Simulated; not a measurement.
# NaZn4As3: one candidate structure, part 2 of 3

Aim: relax NaZn4As3 from this start, Tl3VS4 type (I-43m, No. 217), and see where it ends.

DFT PBE, scalar-relativistic, plane waves, PAW. Earlier steps stand in the parts before.

## 3. A loose first relaxation

Input file input.yaml:

```yaml
crystal:
  lattice:
    - [-3.5486523701, 3.5486523701, 3.5486523701]
    - [3.5486523701, -3.5486523701, 3.5486523701]
    - [3.5486523701, 3.5486523701, -3.5486523701]
  atoms:
    - { symbol: Na, position: [0.0, 0.0, 0.0] }
    - { symbol: Zn, position: [0.334, 0.334, 0.334] }
    - { symbol: Zn, position: [0.666, 0.0, 0.0] }
    - { symbol: Zn, position: [0.0, 0.0, 0.666] }
    - { symbol: Zn, position: [0.0, 0.666, 0.0] }
    - { symbol: As, position: [0.0, 0.5, 0.5] }
    - { symbol: As, position: [0.5, 0.0, 0.5] }
    - { symbol: As, position: [0.5, 0.5, 0.0] }
basis:
  ecutwfc: 420
kpoints:
  mp_grid: { grid: [4, 4, 4] }
hamiltonian:
  xc: pbe
scf:
  occupations: { method: gaussian, width: 0.1 }
  lower_state_search: "off"
output:
  forces: true
  stress: true
  eigenvalues: true
relax:
  adjacent_minimum: "off"
  f_tol: 0.04
  max_steps: 70
  cell: { stress_tol: 0.4 }
```

On the command line:

```bash
$ dft run input.yaml --threads 1 --pin off --max-ram 2560MiB --backend cpu --events-out ev --progress --plain --runs-dir out
```

Output:

```text
Warning: RAYON_NUM_THREADS=1 ignored (pool sized by the plan → 1); use --threads N
Engine: dft, x86_64-unknown-linux-gnu
Pseudopotentials: kind: paw
Pseudopotential: Na, paw, valence charge 9, recommended cutoff 420 eV (normal), Na.paw
Pseudopotential: Zn, paw, valence charge 12, recommended cutoff 420 eV (normal), Zn.paw
Pseudopotential: As, paw, valence charge 15, recommended cutoff 420 eV (normal), As.paw
Functional definition: PBE
  parameter kappa = 0.804
  parameter beta = 0.06672455060314922
  exchange = pbe_x(kappa = kappa, mu = beta*pi^2/3)
  correlation = pbe_c(beta = beta)
Crystal: 8 atoms, lattice volume = 178.752 Å³
Basis set: ecut = 420 eV, 3511 PW (Γ), exchange–correlation on 90×90×90 points (8 copies of the dense FFT grid, shifted against one another)
Bands: 62, of which v1, the nominal top of the filled ones, is band 51 counted from 1 (50 counted from 0)
Symmetry: 24 space group operations
Space group: I-43m (ITA 217), of the structure as read, at distance tolerance 5.6e-5 Å
k-points: 8 of 64 (time reversal used)
Non-local potential: Na, projectors of the file, l = 0: 3, l = 1: 2, l = 2: 1
Non-local potential: Zn, projectors of the file, l = 0: 2, l = 1: 2, l = 2: 3, l = 3: 1
Non-local potential: As, projectors of the file, l = 0: 2, l = 1: 2, l = 2: 3, l = 3: 1
PAW form: soft (Blöchl's): semilocal exchange-correlation on the pseudo side does not see the compensation charge
PAW one-centre angular grid: Na, 110 points (default); XC on 64 Gauss nodes
PAW one-centre angular grid: Zn, 590 points (default); XC on 64 Gauss nodes
PAW one-centre angular grid: As, 590 points (default); XC on 64 Gauss nodes
Initial density: superposition of atomic densities (neutral atoms: chi_scale 0, normalization atom), corrected by the library's trained network
Initial wavefunctions: pseudopotential atomic-orbital guess
Functional: x = pbe(κ = 0.804, μ = 0.2195149727645171), c = pbe(β = 0.06672455060314922)
SCF iter   1: F=—  HF=-29322.405258 eV  |F-HF|=—  |Δ(HF+E_count)|=         —  Δρ=6.50e-3  dr2=1.85e-1  ethr=1.77e-3  ⟨swp⟩=6.5  Hψ=1955  notcnv=0  defer=3
preconditioner: auto → Kerker (q_TF=auto, 2.485 Å⁻¹)  [metal: Δε(μ)=0.067 eV  Ē_g=9.114 eV  σ=0.100 eV  W_gap=0.34  n_scr=42 (ndim 8)  ℏωp=22.2 eV  f_vac=0.000  D(μ)=7.99/eV (n_scr^D=78)]
SCF iter   2: F=—  HF=-29322.381379 eV  |F-HF|=—  |Δ(HF+E_count)|=   2.39e-2  Δρ=3.55e-3  dr2=5.06e-2  ethr=1.81e-4  ⟨swp⟩=1.0  Hψ=576  notcnv=0  defer=4
SCF iter   3: F=—  HF=-29322.376870 eV  |F-HF|=—  |Δ(HF+E_count)|=   4.51e-3  Δρ=2.19e-3  dr2=1.11e-2  ethr=4.96e-5  ⟨swp⟩=2.0  Hψ=860  notcnv=0  defer=4
SCF iter   4: F=—  HF=-29322.372934 eV  |F-HF|=—  |Δ(HF+E_count)|=   3.94e-3  Δρ=7.89e-4  dr2=1.28e-3  ethr=1.09e-5  ⟨swp⟩=2.0  Hψ=699  notcnv=0  defer=4
SCF iter   5: F=—  HF=-29322.372991 eV  |F-HF|=—  |Δ(HF+E_count)|=   5.68e-5  Δρ=3.92e-4  dr2=2.60e-4  ethr=1.26e-6  ⟨swp⟩=2.0  Hψ=863  notcnv=0  defer=4
SCF iter   6: F=—  HF=-29322.372950 eV  |F-HF|=—  |Δ(HF+E_count)|=   4.16e-5  Δρ=1.24e-4  dr2=3.31e-5  ethr=2.55e-7  ⟨swp⟩=2.2  Hψ=865  notcnv=0  defer=4
SCF iter   7: F=—  HF=-29322.372987 eV  |F-HF|=—  |Δ(HF+E_count)|=   3.70e-5  Δρ=4.64e-5  dr2=3.25e-6  ethr=3.25e-8  ⟨swp⟩=2.0  Hψ=864  notcnv=0  defer=4
SCF iter   8: F=—  HF=-29322.372988 eV  |F-HF|=—  |Δ(HF+E_count)|=   1.19e-6  Δρ=1.44e-5  dr2=4.79e-7  ethr=3.19e-9  ⟨swp⟩=2.0  Hψ=869  notcnv=0  defer=4
SCF iter   9: F=-29322.372988 eV  HF=-29322.372988 eV  |F-HF|=1.70e-8  |Δ(HF+E_count)|=   5.63e-8  Δρ=6.28e-6  dr2=8.23e-8  ethr=9.80e-11  ⟨swp⟩=9.2  Hψ=2394  notcnv=0
SCF 1 converged in 9 iterations: F = -29322.372988 eV  dr2 = 8.23e-8
relax step   1: F+E_penalty+E_count = -29322.37298782 eV  Δ(F+E_penalty+E_count) = +0.000e0 eV  max|allowed force component| = 2.706e0 eV/Å  Δτ_max = 0.0000 Å  P = +3.768 GPa  Ω = 178.752 Å³  (9 SCF iters, dr2 threshold 1.00e-7 eV, accepted)
Crystal: 8 atoms, lattice volume = 172.140 Å³
Basis set: ecut = 420 eV, 3367 PW (Γ), exchange–correlation on 90×90×90 points (8 copies of the dense FFT grid, shifted against one another)
Initial density: handed on by an earlier stage of this run
Initial wavefunctions: those handed on with the density
iter 1 solved again at ethr=1.13e-4 eV; its pass at ethr=3.10e-3 eV (dr2=1.15e-1 eV) is discarded
SCF iter   1: F=—  HF=-29325.195417 eV  |F-HF|=—  |Δ(HF+E_count)|=         —  Δρ=1.13e-2  dr2=1.15e-1  ethr=1.13e-4  ⟨swp⟩=1.2  Hψ=2679  notcnv=0
preconditioner: auto → Kerker (q_TF=auto, 2.500 Å⁻¹)  [metal: Δε(μ)=0.056 eV  Ē_g=9.333 eV  σ=0.100 eV  W_gap=0.30  n_scr=42 (ndim 8)  ℏωp=22.6 eV  f_vac=0.000  D(μ)=12.32/eV (n_scr^D=140)]
SCF iter   2: F=—  HF=-29325.160267 eV  |F-HF|=—  |Δ(HF+E_count)|=   3.51e-2  Δρ=4.92e-3  dr2=2.25e-2  ethr=1.13e-4  ⟨swp⟩=2.0  Hψ=772  notcnv=0
SCF iter   3: F=—  HF=-29325.153184 eV  |F-HF|=—  |Δ(HF+E_count)|=   7.08e-3  Δρ=2.36e-3  dr2=6.77e-3  ethr=2.20e-5  ⟨swp⟩=2.0  Hψ=770  notcnv=0  defer=4
SCF iter   4: F=—  HF=-29325.151318 eV  |F-HF|=—  |Δ(HF+E_count)|=   1.87e-3  Δρ=7.55e-4  dr2=8.73e-4  ethr=6.63e-6  ⟨swp⟩=2.0  Hψ=659  notcnv=0  defer=4
SCF iter   5: F=—  HF=-29325.151613 eV  |F-HF|=—  |Δ(HF+E_count)|=   2.95e-4  Δρ=1.52e-4  dr2=7.31e-5  ethr=8.56e-7  ⟨swp⟩=2.0  Hψ=674  notcnv=0  defer=4
SCF iter   6: F=—  HF=-29325.151654 eV  |F-HF|=—  |Δ(HF+E_count)|=   4.09e-5  Δρ=6.90e-5  dr2=1.95e-5  ethr=7.16e-8  ⟨swp⟩=2.0  Hψ=862  notcnv=0  defer=4
SCF iter   7: F=—  HF=-29325.151648 eV  |F-HF|=—  |Δ(HF+E_count)|=   5.54e-6  Δρ=3.76e-5  dr2=4.10e-6  ethr=1.91e-8  ⟨swp⟩=2.0  Hψ=863  notcnv=0  defer=4
SCF iter   8: F=-29325.151648 eV  HF=-29325.151648 eV  |F-HF|=2.24e-8  |Δ(HF+E_count)|=   1.23e-7  Δρ=1.07e-5  dr2=3.00e-7  ethr=7.84e-10  ⟨swp⟩=7.1  Hψ=2273  notcnv=0
SCF 2 converged in 8 iterations: F = -29325.151648 eV  dr2 = 3.00e-7
relax step   2: F+E_penalty+E_count = -29325.15164825 eV  Δ(F+E_penalty+E_count) = -2.779e0 eV  max|allowed force component| = 1.675e0 eV/Å  Δτ_max = 0.1947 Å  P = +0.895 GPa  Ω = 172.140 Å³  energy of the carried Pulay correction = +1.720e-3 eV  (8 SCF iters, dr2 threshold 8.00e-7 eV, accepted)
Crystal: 8 atoms, lattice volume = 165.503 Å³
Basis set: ecut = 420 eV, 3151 PW (Γ), exchange–correlation on 90×90×90 points (8 copies of the dense FFT grid, shifted against one another)
iter 1 solved again at ethr=1.30e-4 eV; its pass at ethr=3.10e-3 eV (dr2=1.33e-1 eV) is discarded
SCF iter   1: F=—  HF=-29327.009987 eV  |F-HF|=—  |Δ(HF+E_count)|=         —  Δρ=1.12e-2  dr2=1.33e-1  ethr=1.30e-4  ⟨swp⟩=1.2  Hψ=2629  notcnv=0
preconditioner: auto → Kerker (q_TF=auto, 2.517 Å⁻¹)  [metal: Δε(μ)=0.036 eV  Ē_g=9.365 eV  σ=0.100 eV  W_gap=0.20  n_scr=42 (ndim 8)  ℏωp=23.1 eV  f_vac=0.000  D(μ)=11.77/eV (n_scr^D=134)]
SCF iter   2: F=—  HF=-29326.972973 eV  |F-HF|=—  |Δ(HF+E_count)|=   3.70e-2  Δρ=4.94e-3  dr2=3.44e-2  ethr=1.30e-4  ⟨swp⟩=2.0  Hψ=789  notcnv=0
SCF iter   3: F=—  HF=-29326.964865 eV  |F-HF|=—  |Δ(HF+E_count)|=   8.11e-3  Δρ=2.27e-3  dr2=7.81e-3  ethr=3.37e-5  ⟨swp⟩=2.0  Hψ=802  notcnv=0  defer=1
SCF iter   4: F=—  HF=-29326.962145 eV  |F-HF|=—  |Δ(HF+E_count)|=   2.72e-3  Δρ=7.84e-4  dr2=1.53e-3  ethr=7.66e-6  ⟨swp⟩=2.0  Hψ=740  notcnv=0  defer=1
SCF iter   5: F=—  HF=-29326.962085 eV  |F-HF|=—  |Δ(HF+E_count)|=   5.98e-5  Δρ=1.84e-4  dr2=1.64e-4  ethr=1.50e-6  ⟨swp⟩=2.6  Hψ=749  notcnv=0  defer=1
SCF iter   6: F=—  HF=-29326.962081 eV  |F-HF|=—  |Δ(HF+E_count)|=   4.17e-6  Δρ=9.72e-5  dr2=3.93e-5  ethr=1.60e-7  ⟨swp⟩=2.0  Hψ=868  notcnv=0  defer=1
SCF iter   7: F=—  HF=-29326.962066 eV  |F-HF|=—  |Δ(HF+E_count)|=   1.55e-5  Δρ=5.09e-5  dr2=5.95e-6  ethr=3.85e-8  ⟨swp⟩=2.0  Hψ=874  notcnv=0  defer=1
SCF iter   8: F=-29326.962064 eV  HF=-29326.962064 eV  |F-HF|=2.65e-8  |Δ(HF+E_count)|=   1.58e-6  Δρ=1.26e-5  dr2=2.90e-7  ethr=7.84e-10  ⟨swp⟩=7.1  Hψ=2398  notcnv=0
SCF 3 converged in 8 iterations: F = -29326.962064 eV  dr2 = 2.90e-7
relax step   3: F+E_penalty+E_count = -29326.96206408 eV  Δ(F+E_penalty+E_count) = -1.810e0 eV  max|allowed force component| = 1.090e0 eV/Å  Δτ_max = 0.1948 Å  P = -0.872 GPa  Ω = 165.503 Å³  energy of the carried Pulay correction = +3.514e-3 eV  (8 SCF iters, dr2 threshold 8.00e-7 eV, accepted)
[... 13 lines left out ...]
relax step   4: F+E_penalty+E_count = -29328.15321748 eV  Δ(F+E_penalty+E_count) = -1.191e0 eV  max|allowed force component| = 6.708e-1 eV/Å  Δτ_max = 0.1949 Å  P = -1.011 GPa  Ω = 157.428 Å³  energy of the carried Pulay correction = +5.792e-3 eV  (8 SCF iters, dr2 threshold 8.00e-7 eV, accepted)
[... 12 lines left out ...]
relax step   5: F+E_penalty+E_count = -29328.85044090 eV  Δ(F+E_penalty+E_count) = -6.972e-1 eV  max|allowed force component| = 3.540e-1 eV/Å  Δτ_max = 0.1966 Å  P = +0.044 GPa  Ω = 149.302 Å³  energy of the carried Pulay correction = +8.198e-3 eV  (7 SCF iters, dr2 threshold 8.00e-7 eV, accepted)
[... 11 lines left out ...]
relax step   6: F+E_penalty+E_count = -29329.10407422 eV  Δ(F+E_penalty+E_count) = -2.536e-1 eV  max|allowed force component| = 5.059e-2 eV/Å  Δτ_max = 0.2000 Å  P = -0.262 GPa  Ω = 148.134 Å³  energy of the carried Pulay correction = +8.553e-3 eV  (7 SCF iters, dr2 threshold 8.00e-7 eV, accepted)
[... 10 lines left out ...]
relax step   7: F+E_penalty+E_count = -29329.11140048 eV  Δ(F+E_penalty+E_count) = -7.326e-3 eV  max|allowed force component| = 4.761e-3 eV/Å  Δτ_max = 0.0357 Å  P = +0.039 GPa  Ω = 147.274 Å³  energy of the carried Pulay correction = +8.817e-3 eV  (6 SCF iters, dr2 threshold 1.60e-7 eV, accepted)
Basis set: ecut = 420 eV, 2899 PW (Γ), exchange–correlation on 80×80×80 points (8 copies of the dense FFT grid, shifted against one another)
Initial wavefunctions: pseudopotential atomic-orbital guess (no wavefunctions were taken with the density)
iter 1 solved again at ethr=4.25e-8 eV; its pass at ethr=3.10e-3 eV (dr2=4.34e-5 eV) is discarded
SCF iter   1: F=—  HF=-29329.104011 eV  |F-HF|=—  |Δ(HF+E_count)|=         —  Δρ=2.37e-4  dr2=2.62e-5  ethr=4.25e-8  ⟨swp⟩=3.0  Hψ=3292  notcnv=0
preconditioner: auto → Resta (q_TF=auto, 2.566 Å⁻¹)  ε∞=6.2  [insulator: Δε(μ)=0.208 eV  Ē_g=11.274 eV  σ=0.100 eV  W_gap=0.74  n_scr=42 (ndim 8)  ℏωp=25.6 eV  f_vac=0.000  D(μ)=7.12/eV (n_scr^D=54)  ε∞_Penn≈6.2]
SCF iter   2: F=—  HF=-29329.104014 eV  |F-HF|=—  |Δ(HF+E_count)|=   3.04e-6  Δρ=3.50e-4  dr2=8.95e-5  ethr=2.57e-8  ⟨swp⟩=2.0  Hψ=895  notcnv=0
SCF iter   3: F=—  HF=-29329.104034 eV  |F-HF|=—  |Δ(HF+E_count)|=   1.96e-5  Δρ=6.53e-5  dr2=2.78e-6  ethr=2.57e-8  ⟨swp⟩=2.0  Hψ=729  notcnv=0
SCF iter   4: F=—  HF=-29329.104025 eV  |F-HF|=—  |Δ(HF+E_count)|=   9.41e-6  Δρ=1.09e-5  dr2=1.30e-7  ethr=2.72e-9  ⟨swp⟩=2.0  Hψ=751  notcnv=0
SCF iter   5: F=—  HF=-29329.104025 eV  |F-HF|=—  |Δ(HF+E_count)|=   2.69e-7  Δρ=7.77e-6  dr2=2.38e-8  ethr=1.27e-10  ⟨swp⟩=2.0  Hψ=895  notcnv=0
SCF iter   6: F=-29329.104025 eV  HF=-29329.104025 eV  |F-HF|=1.82e-9  |Δ(HF+E_count)|=   1.20e-7  Δρ=1.68e-6  dr2=1.55e-9  ethr=5.02e-12  ⟨swp⟩=6.0  Hψ=1985  notcnv=0
SCF 8 converged in 6 iterations: F = -29329.104025 eV  dr2 = 1.55e-9
relax step   8: F+E_penalty+E_count = -29329.10402496 eV  Δ(F+E_penalty+E_count) = +7.376e-3 eV  max|allowed force component| = 4.755e-3 eV/Å  Δτ_max = 0.0000 Å  P = +0.017 GPa  Ω = 147.274 Å³  stress off target by 1.74e-2 GPa  SCF on the basis re-selected at this cell (its energy is not comparable with the rows above)  (6 SCF iters)
basis re-selected at this cell: Δ(F+E_penalty+E_count) = +7.376e-3 eV, ΔP = -0.022 GPa vs the last step (what re-selecting the basis moved, of the pressure what is left beyond the Pulay correction that the steps carried, after the strain that the cell walked since its last selection, with what the two solves' SCF thresholds leave and, on support functions, any second-order correction that the steps lacked; it is no measure of the basis error at this ecutwfc). The dense FFT grid was sized anew with the basis: this SCF ran on 40×40×40 points, the steps before it on 45×45×45, so part of this shift can come from that change (see relax.cell in the input reference). This SCF's stress stands 1.74e-2 GPa from its target on what of the cell is left free (relax.cell.stress_tol is 4.00e-1 GPa) and its largest allowed force component is 4.76e-3 eV/Å (relax.f_tol is 4.00e-2 eV/Å): within both
SCF converged after 6 iterations
Free energy (F): -29329.104025 eV
Harris-Foulkes:  -29329.104025 eV  (|F-HF|=1.82e-9)
Internal energy: -29329.068387 eV  (E = F + TS)
E sigma→0 (E₀):  -29329.086206 eV
Entropy (-TS):   -0.035638 eV (-4.455 meV/atom)
Fermi energy:    9.841320 eV
--- Per-component energies (eV) ---
  E_band       = -737.610563
  E_kinetic    = 948.849347
  E_local      = -12344.844154  (includes V_loc(G=0)·N_el)
  E_nonlocal   = 554.549274
  E_hartree    = 5759.136073
  E_xc         = -823.477992
  E_vxc        = -492.636256  (∫ρ·V_xc dr)
  E_paw        = -13074.118328  (= ΣΔE_a)
  E_vpaw       = -921.799753  (= ΣTr[D̂ρ^β])
  E_aug_tail   = -0.001349  (compensation charges beyond the density's cutoff)
  E_ewald      = -10349.161258
  E_smearing   = -0.035638  (= −TS)
  E_closure    = 0.000000  (closes the sum)
  Σ components = -29329.104025   (vs F -29329.104025, Δ=0.00e0)
--- Forces (eV/Å), atoms counted from 1 ---
  atom   1  Na    -0.00000000     0.00000000     0.00000000
  atom   2  Zn     0.00475528     0.00475528     0.00475528
  atom   3  Zn     0.00475528    -0.00475528    -0.00475528
  atom   4  Zn    -0.00475528    -0.00475528     0.00475528
  atom   5  Zn    -0.00475528     0.00475528    -0.00475528
  atom   6  As    -0.00000000     0.00000000    -0.00000000
  atom   7  As    -0.00000000     0.00000000     0.00000000
  atom   8  As    -0.00000000     0.00000000     0.00000000
  max |Σ_I F_I| component: 8.04e-18 eV/Å
--- Stress (GPa, compression-positive) ---
        0.017384      -0.000000       0.000000
        0.000000       0.017384       0.000000
        0.000000      -0.000000       0.017384
  P = ⅓ Tr σ = 0.0174 GPa (0.174 kbar)
--- Band table (eV; the first three rows and the last of 8) ---
  k-point 0: bands = ["-42.7187", "-26.0225", "-26.0225", "-26.0205", "-26.0205", "-26.0205", "-26.0159", "-26.0155", "-26.0155", "-26.0155", "-26.0149", "-26.0149", "-26.0149", "-26.0103", "-26.0103", "-26.0083", "-14.6588", "-14.6588", "-14.6588", "-2.8771", "-0.5320", "-0.5320", "2.3320", "2.3753", "2.3753", "2.4633", "2.4633", "2.4633", "2.5526", "2.5526", "2.5526", "2.5932", "2.5932", "2.5932", "2.6817", "2.6817", "2.6817", "2.7949", "2.7949", "2.7949", "3.1315", "3.1315", "5.0995", "5.0995", "5.0995", "6.3619", "6.3619", "6.3619", "7.4594", "7.4594", "7.4594", "7.7043", "10.5684", "10.5684", "10.5684", "14.6545", "15.1334", "15.1334", "15.1334", "15.7351", "15.7351", "18.2961"]
  k-point 1: bands = ["-42.7187", "-26.0220", "-26.0205", "-26.0202", "-26.0202", "-26.0200", "-26.0156", "-26.0156", "-26.0156", "-26.0154", "-26.0153", "-26.0151", "-26.0150", "-26.0113", "-26.0111", "-26.0094", "-14.6594", "-14.6591", "-14.6589", "-2.5770", "-0.8276", "-0.5510", "2.3672", "2.3911", "2.4095", "2.4290", "2.4784", "2.4886", "2.4911", "2.5010", "2.5204", "2.5503", "2.5705", "2.5929", "2.6317", "2.6570", "2.6673", "2.6948", "2.7349", "2.7585", "2.7879", "2.9365", "4.7247", "4.8879", "5.6660", "5.7436", "5.7937", "6.9882", "7.6797", "8.7525", "8.9465", "9.5550", "9.6736", "10.6332", "10.8430", "13.0613", "14.1005", "14.4261", "15.4776", "15.5706", "16.6657", "16.9946"]
  k-point 2: bands = ["-42.7187", "-26.0216", "-26.0199", "-26.0199", "-26.0193", "-26.0166", "-26.0159", "-26.0158", "-26.0158", "-26.0156", "-26.0152", "-26.0152", "-26.0147", "-26.0138", "-26.0133", "-26.0098", "-14.6600", "-14.6594", "-14.6589", "-1.9941", "-1.4447", "-0.5702", "2.3420", "2.3691", "2.3956", "2.4151", "2.4327", "2.4429", "2.4837", "2.5244", "2.5341", "2.5644", "2.5709", "2.5738", "2.5802", "2.6074", "2.6111", "2.6360", "2.6466", "2.6609", "2.7058", "2.8547", "4.4004", "4.5033", "5.3341", "6.2323", "6.8618", "7.1707", "7.2848", "9.1785", "10.8757", "10.9067", "10.9373", "11.1014", "11.1191", "12.2592", "12.4940", "12.7397", "13.4178", "14.5998", "15.5419", "16.0652"]
  k-point 7: bands = ["-42.7187", "-26.0247", "-26.0203", "-26.0203", "-26.0203", "-26.0179", "-26.0179", "-26.0158", "-26.0158", "-26.0158", "-26.0146", "-26.0146", "-26.0146", "-26.0108", "-26.0092", "-26.0092", "-14.6599", "-14.6599", "-14.6599", "-1.5885", "-1.5885", "0.1358", "2.0624", "2.0624", "2.0624", "2.2727", "2.2727", "2.2727", "2.4111", "2.4111", "2.4111", "2.5397", "2.5397", "2.5397", "2.5399", "2.5399", "2.5399", "2.6351", "2.6922", "2.6922", "2.8060", "2.8060", "3.6661", "3.6661", "3.6661", "8.5813", "8.5813", "8.5813", "8.6360", "10.6351", "10.7068", "10.7068", "10.7068", "11.6309", "11.6309", "11.6309", "13.9045", "13.9045", "14.0737", "14.0737", "14.0737", "16.2359"]
--- Relaxed structure (7 steps of the walk, 7 accepted, 1 SCFs on fresh bases) ---
  F+E_penalty+E_count = -29329.10402496 eV   max|allowed force component| = 4.755e-3 eV/Å   (the final SCF, on the basis selected at the relaxed cell)
  cell:  # Å, volume = 147.2738 Å³
    - [-3.326763147556378, 3.326763147556378, 3.326763147556378]
    - [3.326763147556378, -3.326763147556378, 3.326763147556378]
    - [3.326763147556378, 3.326763147556378, -3.326763147556378]
  atoms:
    - { symbol: Na, position: [2.44420035418673e-19, 9.776801416746988e-19, 2.4442003541867606e-19] }
    - { symbol: Zn, position: [0.4994085381677599, 0.4994085381677599, 0.4994085381677599] }
    - { symbol: Zn, position: [0.5005914618322402, 0.0, 5.551115123125783e-17] }
    - { symbol: Zn, position: [0.0, 0.0, 0.5005914618322403] }
    - { symbol: Zn, position: [5.551115123125783e-17, 0.5005914618322403, 5.551115123125783e-17] }
    - { symbol: As, position: [2.4442003541867404e-19, 0.5, 0.5] }
    - { symbol: As, position: [0.5, 9.776801416746944e-19, 0.5] }
    - { symbol: As, position: [0.5, 0.5, 2.444200354186731e-19] }
```

Wall time 49 s (1 thread of Oxide Virtual Turin-like (Zen 5), shared host); peak memory 0.48 GiB.

Relaxation path:

| step | E - E(step 1) (eV/cell) | largest force component (eV/Å) | pressure (GPa) | volume (Å³) |
| --- | --- | --- | --- | --- |
| 1 | 0.0000 | 2.7061 | 3.77 | 178.75 |
| 2 | -2.7787 | 1.6747 | 0.90 | 172.14 |
| 3 | -4.5891 | 1.0901 | -0.87 | 165.50 |
| 4 | -5.7802 | 0.6708 | -1.01 | 157.43 |
| 5 | -6.4775 | 0.3540 | 0.04 | 149.30 |
| 6 | -6.7311 | 0.0506 | -0.26 | 148.13 |
| 7 | -6.7384 | 0.0048 | 0.04 | 147.27 |
| 8 | -6.7310 | 0.0048 | 0.02 | 147.27 |

Step 1 is the start. Step 8 repeats the geometry before it on a plane-wave basis chosen anew for that cell, so its energy need not be comparable with the rows above.

Lengths and angles in the start's conventional setting:

|  | before | after | change |
| --- | --- | --- | --- |
| a (Å) | 7.097 | 6.654 | -6.3 % |
| b (Å) | 7.097 | 6.654 | -6.3 % |
| c (Å) | 7.097 | 6.654 | -6.3 % |
| volume (Å³/atom) | 22.34 | 18.41 | -17.6 % |
| shortest distance (Å) | 2.053 | 2.878 | +40.2 % |
| space group (0.01 Å) | I-43m | Im-3m | changed |

Forces and stress were held to the start's 24 operations: a distortion of lower symmetry was not tested.

[end of part 2 of 3]
